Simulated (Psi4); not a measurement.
**SiHOF2 (SMILES O[Si](F)F): USCAN/cc-pVQZ-F12 (density fitting, sweep point 3)**

What is the vertical ionisation energy of SiHOF2 at USCAN/cc-pVQZ-F12 (density fitting, sweep point 3)? 

Program for the calculation: Psi4 1.11.

## Step 1: The structure to begin with

The species is SiHOF2 (5 atoms), meant as a doublet with charge 0. SMILES: `O[Si](F)F`. Geometry: relaxed at PBE0-D4/def2-TZVP. This is one conformer, not always the lowest.

Bond lengths: O1–Si2 1.627 Å, Si2–F3 1.584 Å, Si2–F4 1.592 Å, O1–H5 0.959 Å. Angles: O1–Si2–F3 105.6°, O1–Si2–F4 111.0°, F3–Si2–F4 107.4°, Si2–O1–H5 118.5°.

## Step 2: A single-point energy at USCAN/cc-pVQZ-F12 (density fitting, sweep point 3)

Contents of f2hosi.inp:

```
memory 1600 mb

molecule {
  0 2
  O      0.27363234     2.05583305    -0.40459036
  Si    -0.16421720    -0.69126182     0.90442292
  F      2.57399595    -1.76500420     1.45981343
  F     -1.50611172    -2.59138143    -1.00344457
  H     -1.17748835     2.99181440    -0.95620142
  units au
  symmetry c1
}

set basis cc-pVQZ-F12
set reference uks
set puream true
set scf_type df
set dft_radial_points 99
set dft_spherical_points 590
set maxiter 150

energy("scan")
```

Started as:

```sh
psi4 f2hosi.inp f2hosi.out -n 1
```

f2hosi.out:

```text
Psi4 1.11 release

   => Loading Basis Set <=

    Name: CC-PVQZ-F12
    Role: ORBITAL
    Keyword: BASIS

         ---------------------------------------------------------
                                   SCF
                              UKS Reference
                        1 Threads,   1525 MiB Core
         ---------------------------------------------------------

  ==> Geometry <==

    Molecular point group: c1
    Full point group: C1

    Geometry (in Bohr), charge = 0, multiplicity = 2:

       Center              X                  Y                   Z               Mass
    ------------   -----------------  -----------------  -----------------  -----------------
         O            0.046051849988     2.853717680791    -0.724418142357    15.994914619570
         SI          -0.391797690012     0.106622810791     0.584595137643    27.976926534650
         F            2.346415459988    -0.967119569209     1.139985647643    18.998403162730
         F           -1.733692210012    -1.793496799209    -1.323272352357    18.998403162730
         H           -1.405068840012     3.789699030791    -1.276029202357     1.007825032230

  Running in c1 symmetry.

  Rotational constants: A =      0.24901  B =      0.24162  C =      0.13434 [cm^-1]
  Rotational constants: A =   7465.23795  B =   7243.60534  C =   4027.49438 [MHz]
  Nuclear repulsion =  177.109287805460980

  Charge       = 0
  Multiplicity = 2
  Electrons    = 41
  Nalpha       = 21
  Nbeta        = 20

  ==> Algorithm <==

  SCF Algorithm Type is DF.
  DIIS enabled.
  MOM disabled.
  Fractional occupation disabled.
  Guess Type is SAD.
  Energy threshold   = 1.00e-06
  Density threshold  = 1.00e-06
  Integral threshold = 1.00e-12

  ==> Primary Basis <==

  Basis Set: CC-PVQZ-F12
    Blend: CC-PVQZ-F12
    Number of shells: 107
    Number of basis functions: 391
    Number of Cartesian functions: 497
    Spherical Harmonics?: true
    Max angular momentum: 4

  ==> DFT Potential <==

   => LibXC <=

    Version 7.1.2

   => Composite Functional: SCAN <=

    Deriv               =              1
    GGA                 =           TRUE
    Meta                =           TRUE

    Exchange Hybrid     =          FALSE
    MP2 Hybrid          =          FALSE

   => Exchange Functionals <=

    1.0000   XC_MGGA_X_SCAN

   => Correlation Functionals <=

    1.0000   XC_MGGA_C_SCAN

   => LibXC Density Thresholds  <==

    XC_MGGA_C_SCAN:  1.00E-15
    XC_MGGA_X_SCAN:  1.00E-15

   => Molecular Quadrature <=

    Radial Scheme          =       TREUTLER
    Pruning Scheme         =           NONE
    Nuclear Scheme         =       TREUTLER

    Blocking Scheme        =         OCTREE
    BS radius alpha        =              1
    Pruning alpha          =              1
    Radial Points          =             99
    Spherical Points       =            590
    Total Points           =         284548
    Total Blocks           =           2115
    Max Points             =            256
    Max Functions          =            358
    Weights Tolerance      =       1.00E-15

   => Loading Basis Set <=

    Name: (CC-PVQZ-F12 AUX)
    Role: JKFIT
    Keyword: DF_BASIS_SCF

  ==> Integral Setup <==

  DFHelper Memory: AOs need 0.806 GiB; user supplied 0.806 GiB.
  SCF_SUBTYPE=INCORE selected. In-core MEM_DF algorithm will be used.
  Using in-core AOs.

  ==> MemDFJK: Density-Fitted J/K Matrices <==

    J tasked:                   Yes
    K tasked:                    No
    wK tasked:                   No
    Memory [MiB]:               825
    Algorithm:                 Core
    Schwarz Cutoff:           1E-12
    Mask sparsity (%):       5.3166
    Fitting Condition:        1E-10

   => Auxiliary Basis Set <=

  Basis Set: (CC-PVQZ-F12 AUX)
    Blend: CC-PV5Z-JKFIT
    Number of shells: 156
    Number of basis functions: 702
    Number of Cartesian functions: 1021
    Spherical Harmonics?: true
    Max angular momentum: 6

  Cached 5.6% of DFT collocation blocks in 0.308 [GiB].

  Minimum eigenvalue in the overlap matrix is 9.4667046610E-06.
  Reciprocal condition number of the overlap matrix is 9.9279717328E-07.
    Using symmetric orthogonalization.

  ==> Pre-Iterations <==

  SCF Guess: Superposition of Atomic Densities via on-the-fly atomic UHF (no occupation information).

   -------------------------
    Irrep   Nso     Nmo
   -------------------------
     A        391     391
   -------------------------
    Total     391     391
   -------------------------

  ==> Iterations <==

                           Total Energy        Delta E     RMS |[F,P]|

   @DF-UKS iter SAD:  -564.67650989384663   -5.64677e+02   0.00000e+00
   @DF-UKS iter   1:  -564.95674874360918   -2.80239e-01   2.46442e-03 ADIIS/DIIS
   @DF-UKS iter   2:  -563.92251926209258    1.03423e+00   4.61498e-03 ADIIS/DIIS
   @DF-UKS iter   3:  -565.21295342630549   -1.29043e+00   7.51723e-04 ADIIS/DIIS
   @DF-UKS iter   4:  -565.23955796451946   -2.66045e-02   3.85485e-04 ADIIS/DIIS
   @DF-UKS iter   5:  -565.24531872565694   -5.76076e-03   1.17033e-04 ADIIS/DIIS
   @DF-UKS iter   6:  -565.24595384396002   -6.35118e-04   2.27310e-05 DIIS
   @DF-UKS iter   7:  -565.24598055670072   -2.67127e-05   8.35090e-06 DIIS
   @DF-UKS iter   8:  -565.24598289956589   -2.34287e-06   5.00937e-06 DIIS
   @DF-UKS iter   9:  -565.24598404940605   -1.14984e-06   8.34915e-07 DIIS
   @DF-UKS iter  10:  -565.24598409866928   -4.92632e-08   2.15939e-07 DIIS
  Energy and wave function converged.

  ==> Post-Iterations <==

   Electrons on quadrature grid:
      Nalpha   =   21.0000001158 ; deviation = 1.158e-07
      Nbeta    =   20.0000001173 ; deviation = 1.173e-07
      Ntotal   =   41.0000002332 ; deviation = 2.332e-07

   @Spin Contamination Metric:   2.151114662E-03
   @S^2 Expected:                7.500000000E-01
   @S^2 Observed:                7.521511147E-01
   @S   Expected:                5.000000000E-01
   @S   Observed:                5.000000000E-01

    Orbital Energies [Eh]
    ---------------------

    Alpha Occupied:

       1A    -65.914864     2A    -24.496220     3A    -24.495497
       4A    -18.986855     5A     -5.280022     6A     -3.625062
       7A     -3.624042     8A     -3.622729     9A     -1.181533
      10A     -1.164344    11A     -1.012330    12A     -0.565872
      13A     -0.503147    14A     -0.471626    15A     -0.441160
      16A     -0.424496    17A     -0.409276    18A     -0.397928
      19A     -0.380516    20A     -0.342354    21A     -0.228310

    Alpha Virtual:

      22A     -0.014732    23A      0.006446    24A      0.016015
      25A      0.043882    26A      0.047146    27A      0.056916
      28A      0.073915    29A      0.092809    30A      0.097532
      31A      0.109325    32A      0.117461    33A      0.119628
      34A      0.128402    35A      0.157851    36A      0.163743
      37A      0.173352    38A      0.180941    39A      0.192886
      40A      0.210978    41A      0.220630    42A      0.224764
      43A      0.251037    44A      0.275741    45A      0.288397
      46A      0.298638    47A      0.315733    48A      0.338746
      49A      0.361989    50A      0.372584    51A      0.402882
      52A      0.410504    53A      0.440246    54A      0.462387
      55A      0.498852    56A      0.504412    57A      0.532715
      58A      0.538513    59A      0.550618    60A      0.560568
      61A      0.568420    62A      0.589456    63A      0.591911
      64A      0.611592    65A      0.620539    66A      0.642289
      67A      0.673607    68A      0.680770    69A      0.702757
      70A      0.713409    71A      0.723058    72A      0.748223
      73A      0.759404    74A      0.783337    75A      0.824292
      76A      0.850512    77A      0.858230    78A      0.866359
      79A      0.893380    80A      0.945715    81A      0.950391
      82A      0.979042    83A      1.003238    84A      1.025464
      85A      1.065004    86A      1.068096    87A      1.111800
      88A      1.139968    89A      1.194278    90A      1.207347
      91A      1.230857    92A      1.248479    93A      1.272361
      94A      1.298524    95A      1.312204    96A      1.352977
      97A      1.361245    98A      1.372922    99A      1.377546
     100A      1.397022   101A      1.403699   102A      1.426767
[... 83 lines of this table left out ...]
     352A     20.554259   353A     20.559935   354A     20.607772
     355A     20.728940   356A     20.788437   357A     20.818917
     358A     20.867225   359A     20.875348   360A     20.944177
     361A     27.546577   362A     27.577394   363A     27.843839
     364A     28.127526   365A     28.907431   366A     31.659522
     367A     31.690710   368A     31.697645   369A     31.748530
     370A     31.849845   371A     31.865153   372A     31.891851
     373A     31.936355   374A     32.179486   375A     32.201410
     376A     45.194810   377A     45.840870   378A     46.566186
     379A     49.456656   380A     55.690218   381A     55.714047
     382A     55.845688   383A     55.915027   384A     56.587565
     385A     56.694415   386A     57.696712   387A     58.243312
     388A     58.326128   389A     62.113807   390A     76.763282
     391A     76.798501

    Beta Occupied:

       1A    -65.913065     2A    -24.494124     3A    -24.493570
       4A    -18.982908     5A     -5.276807     6A     -3.620288
       7A     -3.618990     8A     -3.617666     9A     -1.176878
      10A     -1.159664    11A     -1.005566    12A     -0.558329
      13A     -0.495297    14A     -0.464940    15A     -0.431546
      16A     -0.421201    17A     -0.404850    18A     -0.394759
      19A     -0.370688    20A     -0.337843

    Beta Virtual:

      21A     -0.122826    22A     -0.005001    23A      0.009406
      24A      0.020316    25A      0.024623    26A      0.062917
      27A      0.068211    28A      0.078960    29A      0.092628
      30A      0.093707    31A      0.100323    32A      0.114637
      33A      0.115746    34A      0.126373    35A      0.158311
      36A      0.162652    37A      0.176054    38A      0.180104
      39A      0.188635    40A      0.198084    41A      0.210118
      42A      0.224067    43A      0.256396    44A      0.263358
      45A      0.292697    46A      0.308501    47A      0.323157
      48A      0.346418    49A      0.365757    50A      0.373950
      51A      0.409266    52A      0.415192    53A      0.442177
      54A      0.459030    55A      0.497896    56A      0.501709
      57A      0.536399    58A      0.541646    59A      0.553145
      60A      0.560038    61A      0.569049    62A      0.586660
      63A      0.591379    64A      0.610480    65A      0.620603
      66A      0.644802    67A      0.676003    68A      0.685781
      69A      0.714788    70A      0.724841    71A      0.733131
      72A      0.753617    73A      0.770462    74A      0.791011
      75A      0.834954    76A      0.854037    77A      0.860644
      78A      0.867112    79A      0.900781    80A      0.947015
      81A      0.957013    82A      0.984276    83A      1.011591
      84A      1.028895    85A      1.067645    86A      1.072420
      87A      1.115648    88A      1.143090    89A      1.201470
      90A      1.205804    91A      1.231683    92A      1.251825
      93A      1.276117    94A      1.299431    95A      1.314641
      96A      1.345462    97A      1.361064    98A      1.374496
      99A      1.378968   100A      1.404679   101A      1.410555
[... 84 lines of this table left out ...]
     354A     20.618686   355A     20.745442   356A     20.810852
     357A     20.836019   358A     20.880186   359A     20.887313
     360A     20.955539   361A     27.552026   362A     27.583841
     363A     27.848707   364A     28.129573   365A     28.911349
     366A     31.667057   367A     31.698593   368A     31.705726
     369A     31.755934   370A     31.855915   371A     31.871383
     372A     31.901983   373A     31.946047   374A     32.182885
     375A     32.203933   376A     45.194693   377A     45.834888
     378A     46.567768   379A     49.455475   380A     55.691628
     381A     55.714942   382A     55.850007   383A     55.918815
     384A     56.583499   385A     56.691051   386A     57.699629
     387A     58.244233   388A     58.327194   389A     62.114494
     390A     76.764391   391A     76.799538

    Final Occupation by Irrep:
              A
    DOCC [    20 ]
    SOCC [     1 ]
    NA   [    21 ]
    NB   [    20 ]

  @DF-UKS Final Energy:  -565.24598409866928

   => Energetics <=

    Nuclear Repulsion Energy =            177.1092878054609798
    One-Electron Energy =               -1137.2731326072350839
    Two-Electron Energy =                 445.8716926687106934
    DFT Exchange-Correlation Energy =     -50.9538319656059357
    Empirical Dispersion Energy =           0.0000000000000000
    VV10 Nonlocal Energy =                  0.0000000000000000
    Total Energy =                       -565.2459840986692825

  UHF NO Occupations:
  HONO-2 :   19  A 1.9998286
  HONO-1 :   20  A 1.9993532
  HONO-0 :   21  A 1.0000000
  LUNO+0 :   22  A 0.0006468
  LUNO+1 :   23  A 0.0001714
  LUNO+2 :   24  A 0.0001544
  LUNO+3 :   25  A 0.0000415

Computation Completed

Properties will be evaluated at   0.000000,   0.000000,   0.000000 [a0]

Properties computed using the SCF density matrix

 Multipole Moments:

 ------------------------------------------------------------------------------------
     Multipole            Electronic (a.u.)      Nuclear  (a.u.)        Total (a.u.)
 ------------------------------------------------------------------------------------

 L = 1.  Multiply by 2.5417464519 to convert [e a0] to [Debye]
 Dipole X            :          0.3419798           -1.0073125           -0.6653326
 Dipole Y            :         -2.6513382            3.2666125            0.6152743
 Dipole Z            :          0.5602334           -0.5366228            0.0236106
 Magnitude           :                                                    0.9065249

 ------------------------------------------------------------------------------------

	total time  =        268 seconds =       4.47 minutes

    Psi4 run time: 0:04:28.92
```

It took 4.5 min on 1 thread of Intel Xeon Platinum 8488C (Sapphire Rapids), shared host; peak memory 1.6 GiB.

(Part 1 of 2 ends here.)
